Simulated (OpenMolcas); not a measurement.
**CH3F3Si (methyltrifluorosilane) at HF/ANO-S-VDZP (Cholesky decomposition)**

Aim: the vertical ionisation energy of CH3F3Si (methyltrifluorosilane) at HF/ANO-S-VDZP (Cholesky decomposition), from 2 runs. 

Program for the calculation: OpenMolcas 26.06.

## Step 1: The molecule

The species is CH3F3Si (8 atoms), meant as a singlet with charge 0. As SMILES, `C[Si](F)(F)F`. The coordinates come from a PBE0-D4/def2-TZVP relaxation.

Bond lengths: C1–Si2 1.828 Å, Si2–F3 1.579 Å, Si2–F4 1.579 Å, Si2–F5 1.579 Å, C1–H6 1.092 Å, C1–H7 1.092 Å, C1–H8 1.092 Å. Some angles: C1–Si2–F3 111.8°, C1–Si2–F4 111.8°, C1–Si2–F5 111.8°, F3–Si2–F4 107.1°, F3–Si2–F5 107.1°, F4–Si2–F5 107.1°, Si2–C1–H6 110.5°, Si2–C1–H7 110.5°, Si2–C1–H8 110.5°, H6–C1–H7 108.4°.

## Step 2: A single-point energy at HF/ANO-S-VDZP (Cholesky decomposition)

Contents of mol.xyz:

```xyz
8

C     -0.805300    -0.182700     0.524000
Si     0.702800     0.141500    -0.456400
F      1.973400    -0.547200     0.179200
F      0.569400    -0.403000    -1.932400
F      1.014000     1.686000    -0.557800
H     -1.002200    -1.255200     0.579500
H     -0.690300     0.199900     1.540100
H     -1.669800     0.303700     0.067900
```

Contents of job.input:

```
* CH3F3Si Hartree-Fock

&GATEWAY
 COORD = mol.xyz
 BASIS = ANO-S-VDZP
 GROUP = NoSym

&SEWARD
 MEDIUM

&SCF
 PRORBITALS = 1 1
```

The run is started by

```
$ export MOLCAS_MEM=1860
$ pymolcas job.input > job.log
```

What it wrote:

```text
--- Start Module: gateway ---
[...]
--- Stop Module: gateway /rc=_RC_ALL_IS_WELL_ ---
--- Start Module: seward ---
[...]
      Basis functions           89
--- Stop Module: seward /rc=_RC_ALL_IS_WELL_ ---
[...]
--- Start Module: scf ---
[...]
       Convergence after  10 Iterations
[...]
::    Total SCF energy                               -627.1506454561
[...]
      Total spin, S                                     0.0000000000
[...]
      Total electronic charge=   50.000000
      Total            charge=   -0.000000
[...]
      Dipole Moment (debye):
      Origin of the operator (angstrom)=    0.7419    0.1499   -0.4818
                   X= -2.4636E+00               Y= -5.2927E-01               Z=  1.6022E+00           Total=  2.9861E+00
      Quadrupole Moment (debye*angstrom):
[...]
--- Stop Module: scf /rc=_RC_ALL_IS_WELL_ ---
[...]
```

Run time: 9.6 s. Hardware: 1 thread of Arm Neoverse V2, shared host; peak memory 0.082 GiB.

## Step 3: The doublet cation at the same level

mol.xyz is that of step 2.

Contents of job.input:

```
&GATEWAY
Coord=mol.xyz
Basis=ANO-S-VDZP
Group=NoSym
&SEWARD
Medium
&SCF
UHF
Charge=1
Spin=2
PrOrbitals=1 1
```

The run is started by

```
$ export MOLCAS_MEM=1860
$ pymolcas job.input > job.log
```

What it wrote:

```text
--- Start Module: gateway ---
[...]
--- Stop Module: gateway /rc=_RC_ALL_IS_WELL_ ---
--- Start Module: seward ---
[...]
      Basis functions           89
--- Stop Module: seward /rc=_RC_ALL_IS_WELL_ ---
[...]
--- Start Module: scf ---
[...]
       Convergence after  18 Iterations
[...]
::    Total SCF energy                               -626.6716980319
[...]
      Total spin, S                                     0.5038157453
[...]
      Total electronic charge=   49.000000
      Total            charge=    1.000000
[...]
      Dipole Moment (debye):
      Origin of the operator (angstrom)=    0.7419    0.1499   -0.4818
                   X= -7.2005E+00               Y= -1.5476E+00               Z=  4.6818E+00           Total=  8.7271E+00
      Center of Charge (angstrom)
[...]
--- Stop Module: scf /rc=_RC_ALL_IS_WELL_ ---
[...]
```

Run time: 17 s. Hardware: 1 thread of Arm Neoverse V2, shared host; peak memory 0.082 GiB.

## Step 4: Summary of results

Level: HF/ANO-S-VDZP (Cholesky decomposition).

| quantity | value |
| --- | --- |
| singlet CH3F3Si: total energy | -627.15065 Eh |
| singlet CH3F3Si: dipole moment | 2.99 D |
| singlet CH3F3Si: HOMO energy | -14.55 eV |
| singlet CH3F3Si: LUMO energy | 2.89 eV |
| singlet CH3F3Si: HOMO–LUMO gap | 17.44 eV |
| doublet cation: total energy | -626.67170 Eh |
| doublet cation: HOMO energy (highest over α and β) | -23.91 eV |
| doublet cation: LUMO energy (lowest over α and β) | -11.60 eV |
| doublet cation: ⟨S²⟩ | 0.758 |
| vertical ionisation energy (to the doublet cation) | 13.033 eV |

**Reading.** The vertical ionisation energy comes to 13.03 eV (1257 kJ/mol). −ε(HOMO) before ionisation, 14.55 eV, is 1.52 eV above this ionisation energy.
